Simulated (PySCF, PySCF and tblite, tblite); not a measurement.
# C5H12OSi: a path driven as ring inversion, and NMR exchange

Aim: the barrier and rate of ring inversion in C5H12OSi (`CO[C@H]1CC[SiH2]C1`), and what it does to NMR lines.

Programs: PySCF 2.14.0 with density-fitted response routines of our own, and tblite 0.8.0. All values are computed, except where a source is named. Atoms count from 0 throughout.

### 1 The starting structure

19 atoms, charge 0, multiplicity 1; geometry from: force field or distance geometry start.

Bonds of the start (Å): C0–H7 1.09, C0–H8 1.09, C0–H9 1.09, C0–O1 1.43, C2–C3 1.55, C2–C6 1.55, C2–H10 1.09, C3–C4 1.56, C3–H11 1.10, C3–H12 1.08, C4–H13 1.09, C4–H14 1.09, C4–Si5 1.91, C6–H17 1.09, C6–H18 1.09, O1–C2 1.41, Si5–C6 1.93, Si5–H15 1.48, Si5–H16 1.49.

### 2 GFN2-xTB relaxation, start minimum

Job settings and geometry (Å):

```
{"job": {"xc": "GFN2-xTB", "basis": "xTB", "kind": "relax"}, "charge": 0, "multiplicity": 1}
C      2.507100    -0.656000     0.223700
O      1.348900     0.100300     0.600800
C      0.511400     0.434300    -0.484400
C     -0.405600    -0.737000    -0.904200
C     -1.425100    -0.992100     0.244100
Si    -1.904700     0.755000     0.844900
C     -0.412300     1.599900    -0.034000
H      3.103800    -0.089000    -0.496000
H      2.218900    -1.626700    -0.188400
H      3.103900    -0.827700     1.120000
H      1.114900     0.774600    -1.331600
H      0.158300    -1.664500    -1.081700
H     -0.940700    -0.488800    -1.812600
H     -0.951600    -1.543100     1.055700
H     -2.296600    -1.541500    -0.117100
H     -3.184500     1.213300     0.263500
H     -1.847600     0.869800     2.331000
H      0.091900     2.282700     0.649500
H     -0.800200     2.145900    -0.890900
```

Started as:

```bash
> OMP_NUM_THREADS=1 python ens_run.py task.json out
```

The driver reads the study from task.json and runs its stages one after another.

Output:

```text
step      E/eV     max force
  0    -615.10804    0.998
  1    -615.16117    0.413
  2    -615.18217    0.310
  3    -615.19444    0.285
  4    -615.20268    0.210
  5    -615.20787    0.159
  6    -615.21268    0.136
  7    -615.21620    0.118
  8    -615.21806    0.096
  9    -615.21889    0.056
 10    -615.21946    0.067
 11    -615.22002    0.058
 12    -615.22059    0.072
 13    -615.22115    0.057
 14    -615.22167    0.048
 15    -615.22207    0.041
 16    -615.22235    0.041
 17    -615.22260    0.042
 18    -615.22290    0.054
 19    -615.22326    0.067
 20    -615.22364    0.053
 21    -615.22398    0.036
 22    -615.22431    0.044
 23    -615.22471    0.053
 24    -615.22517    0.061
 25    -615.22560    0.055
 26    -615.22591    0.037
 27    -615.22615    0.043
 28    -615.22639    0.042
 29    -615.22663    0.043
 30    -615.22687    0.046
 31    -615.22710    0.034
 32    -615.22734    0.038
 33    -615.22761    0.043
 34    -615.22790    0.039
 35    -615.22819    0.042
 36    -615.22851    0.045
 37    -615.22891    0.060
 38    -615.22943    0.059
 39    -615.22997    0.056
 40    -615.23044    0.054
 41    -615.23084    0.054
 42    -615.23127    0.063
 43    -615.23181    0.056
 44    -615.23239    0.068
 45    -615.23288    0.059
 46    -615.23329    0.046
 47    -615.23375    0.047
 48    -615.23435    0.059
 49    -615.23499    0.059
 50    -615.23556    0.051
 51    -615.23609    0.059
 52    -615.23678    0.063
 53    -615.23775    0.085
 54    -615.23879    0.088
 55    -615.23953    0.063
 56    -615.24000    0.054
 57    -615.24036    0.068
 58    -615.24080    0.074
 59    -615.24130    0.056
 60    -615.24200    0.051
 61    -615.24223    0.054
 62    -615.24288    0.054
 63    -615.24333    0.044
 64    -615.24365    0.037
 65    -615.24382    0.041
 66    -615.24398    0.024
 67    -615.24411    0.022
 68    -615.24420    0.019
 69    -615.24428    0.024
 70    -615.24433    0.018
 71    -615.24436    0.012
 72    -615.24438    0.010
 73    -615.24439    0.009
 74    -615.24441    0.009
 75    -615.24442    0.009
 76    -615.24443    0.009
 77    -615.24445    0.010
 78    -615.24447    0.011
 79    -615.24450    0.012
 80    -615.24454    0.013
 81    -615.24459    0.014
 82    -615.24463    0.015
 83    -615.24467    0.014
 84    -615.24470    0.011
 85    -615.24473    0.012
 86    -615.24475    0.011
 87    -615.24477    0.011
 88    -615.24479    0.009
 89    -615.24481    0.009
 90    -615.24483    0.009
 91    -615.24484    0.010
 92    -615.24486    0.009
 93    -615.24487    0.010
 94    -615.24489    0.008
 95    -615.24490    0.009
 96    -615.24491    0.008
 97    -615.24491    0.004
 98    -615.24492    0.003
```

The energy fell by 0.137 eV, and the atoms moved 0.30 Å (root mean square).

### 3 Relaxed scan, ring torsion 0 driven

Job settings and geometry (Å):

```
{"job": {"xc": "GFN2-xTB", "basis": "xTB", "coordinate": [["t", [6, 2, 3, 4], 1.0]], "kind": "drive"}, "charge": 0, "multiplicity": 1}
C      2.290366    -0.670957     0.422537
O      1.239199     0.240004     0.589789
C      0.482255     0.518498    -0.575361
C     -0.374862    -0.675107    -1.012587
C     -1.332778    -1.006825     0.134703
Si    -1.689322     0.676672     0.960530
C     -0.479901     1.625997    -0.160853
H      2.937707    -0.380350    -0.414899
H      1.933421    -1.693118     0.251008
H      2.866567    -0.648918     1.346464
H      1.162930     0.827214    -1.388718
H      0.242998    -1.532107    -1.288730
H     -0.936116    -0.373693    -1.898889
H     -0.846076    -1.682447     0.837211
H     -2.215565    -1.522063    -0.239439
H     -3.075341     1.119253     0.762126
H     -1.320033     0.717728     2.373416
H      0.067635     2.422697     0.335019
H     -0.962887     2.046773    -1.040788
```

Output:

```text
point  coordinate     E/eV
  0    -41.600     -615.20033
  1    -27.900     -615.12004
  2    -13.800     -615.09153
  3     -0.100     -615.08062
  4     13.800     -615.09578
  5     27.800     -615.13844
  6     41.400     -615.20446
  7     54.200     -615.22315
```

The highest point is number 3, 2.8 kcal/mol above the first.

### 4 Nudged elastic band, leg 1

The job, as its differences from that of step 3:

```diff
@@ -1,2 +1,2 @@
-{"job": {"xc": "GFN2-xTB", "basis": "xTB", "coordinate": [["t", [6, 2, 3, 4], 1.0]], "kind": "drive"}, "charge": 0, "multiplicity": 1}
+{"job": {"xc": "GFN2-xTB", "basis": "xTB", "kind": "neb"}, "charge": 0, "multiplicity": 1}
 C      2.290366    -0.670957     0.422537
```

Output:

```text
image   E - E0 / eV
  0       0.0000
  1       0.0874
  2       0.1529
  3       0.1621
  4       0.1113
  5       0.0460
  6       0.0156
```

The highest point is number 3, 3.7 kcal/mol above the first.

### 5 Saddle search, leg 1

Job settings and geometry (Å):

```
{"job": {"xc": "GFN2-xTB", "basis": "xTB", "kind": "saddle"}, "charge": 0, "multiplicity": 1}
C      2.645954    -0.403614     0.029672
O      1.555875     0.365527     0.459119
C      0.448948     0.382409    -0.430022
C     -0.281884    -0.983912    -0.429215
C     -1.787391    -0.809772    -0.229648
Si    -1.887190     0.641487     0.994607
C     -0.475582     1.504737     0.063514
H      3.067019    -0.009636    -0.905036
H      2.374312    -1.455065    -0.122769
H      3.393224    -0.339805     0.817932
H      0.820222     0.610064    -1.444485
H      0.110403    -1.548857     0.418884
H     -0.061617    -1.550047    -1.337853
H     -2.239910    -1.744284     0.098112
H     -2.257739    -0.543001    -1.176867
H     -3.151514     1.379400     0.971808
H     -1.521490     0.245143     2.356668
H      0.115787     2.199625     0.654131
H     -0.867425     2.059602    -0.788553
```

Output:

```text
step      E/eV     max force
  0    -615.08280   0.0454
  1    -615.08536   0.0803
  2    -615.08339   0.1309
  3    -615.08273   0.0631
  4    -615.08228   0.1993
  5    -615.08346   0.0233
  6    -615.08381   0.0071
  7    -615.08381   0.0022
lowest wavenumbers (cm-1): -60.6 107.6 136.5 189.3 286.1 333.2
```

Point group C1; 1 imaginary mode, 61i cm⁻¹, carried by C3, Si5, O1, C0. Steps downhill from it reached both ends.

### 6 Shieldings, start: PBE0/pcSseg-1

Job settings and geometry (Å):

```
{"job": {"kind": "nmr", "xc": "PBE0", "basis": "pcSseg-1", "pop": false}, "charge": 0, "multiplicity": 1}
C      2.290366    -0.670957     0.422537
O      1.239199     0.240004     0.589789
C      0.482255     0.518498    -0.575361
C     -0.374862    -0.675107    -1.012587
C     -1.332778    -1.006825     0.134703
Si    -1.689322     0.676672     0.960530
C     -0.479901     1.625997    -0.160853
H      2.937707    -0.380350    -0.414899
H      1.933421    -1.693118     0.251008
H      2.866567    -0.648918     1.346464
H      1.162930     0.827214    -1.388718
H      0.242998    -1.532107    -1.288730
H     -0.936116    -0.373693    -1.898889
H     -0.846076    -1.682447     0.837211
H     -2.215565    -1.522063    -0.239439
H     -3.075341     1.119253     0.762126
H     -1.320033     0.717728     2.373416
H      0.067635     2.422697     0.335019
H     -0.962887     2.046773    -1.040788
```

Output:

```text
coarse grid: 15584 points
cycle   1  E = -561.8373201970  dE =  7.303e-01  |g| = 6.254e-01  |ddm| = 3.738e+00
cycle   2  E = -561.7591429710  dE =  7.818e-02  |g| = 8.892e-01  |ddm| = 1.424e+00
cycle   3  E = -561.9201426180  dE = -1.610e-01  |g| = 8.837e-02  |ddm| = 9.466e-01
cycle   4  E = -561.9212760687  dE = -1.133e-03  |g| = 3.882e-02  |ddm| = 8.936e-02
cycle   5  E = -561.9216022241  dE = -3.262e-04  |g| = 7.356e-03  |ddm| = 3.783e-02
cycle   6  E = -561.9216130874  dE = -1.086e-05  |g| = 2.459e-03  |ddm| = 8.995e-03
cycle   7  E = -561.9216144787  dE = -1.391e-06  |g| = 3.136e-04  |ddm| = 2.321e-03
final grid: 143640 points
cycle   8  E = -561.9746473880  dE = -3.642e-05  |g| = 1.176e-02  |ddm| = 3.113e-02
cycle   9  E = -561.9746205755  dE =  2.681e-05  |g| = 1.672e-02  |ddm| = 2.018e-02
cycle  10  E = -561.9746755751  dE = -5.500e-05  |g| = 1.305e-03  |ddm| = 1.251e-02
cycle  11  E = -561.9746759328  dE = -3.578e-07  |g| = 2.494e-04  |ddm| = 1.499e-03
cycle  12  E = -561.9746759454  dE = -1.258e-08  |g| = 7.938e-05  |ddm| = 3.208e-04
cycle  13  E = -561.9746759468  dE = -1.323e-09  |g| = 2.664e-05  |ddm| = 8.752e-05
cycle  14  E = -561.9746759469  dE = -1.635e-10  |g| = 2.382e-06  |ddm| = 2.351e-05
converged SCF energy = -561.9746759469

GIAO shielding tensors (ppm)
atom      isotropic    diamagn.    paramagn.     s11        s22        s33       span
  0 C      130.278     244.271    -113.992     96.906    109.741    184.189     87.283
  1 O      294.891     399.404    -104.513    266.979    293.689    324.005     57.026
  2 C      101.196     248.004    -146.808     83.463     89.482    130.642     47.179
  3 C      155.704     250.651     -94.947    130.996    162.985    173.130     42.134
  4 C      183.720     251.318     -67.598    168.530    183.239    199.391     30.861
  5 Si     382.699     879.193    -496.494    331.706    387.831    428.561     96.855
  6 C      166.718     252.191     -85.473    144.995    159.734    195.426     50.431
  7 H       28.693      29.314      -0.621     24.666     25.743     35.669     11.003
  8 H       28.268      30.668      -2.400     23.387     26.705     34.712     11.325
  9 H       27.969      28.828      -0.859     23.633     25.152     35.123     11.491
 10 H       27.702      32.761      -5.059     24.914     25.987     32.204      7.290
 11 H       29.180      32.514      -3.334     24.873     27.567     35.099     10.227
 12 H       30.761      32.649      -1.887     26.173     28.006     38.105     11.933
 13 H       30.885      31.481      -0.596     25.977     28.297     38.380     12.403
 14 H       30.945      29.751       1.193     25.768     27.812     39.253     13.486
 15 H       27.534      28.608      -1.074     24.060     24.777     33.765      9.705
 16 H       27.491      28.871      -1.380     24.153     24.818     33.503      9.349
 17 H       30.550      31.023      -0.473     26.344     27.914     37.391     11.047
 18 H       31.141      31.139       0.002     26.781     27.381     39.260     12.479
```

Wall time 20 s (1 thread of Intel Xeon 6975P-C, shared host); peak memory 0.85 GiB.

In short: HOMO -7.39 eV, LUMO 1.13 eV; dipole 1.63 D.

[end of part 1 of 2]
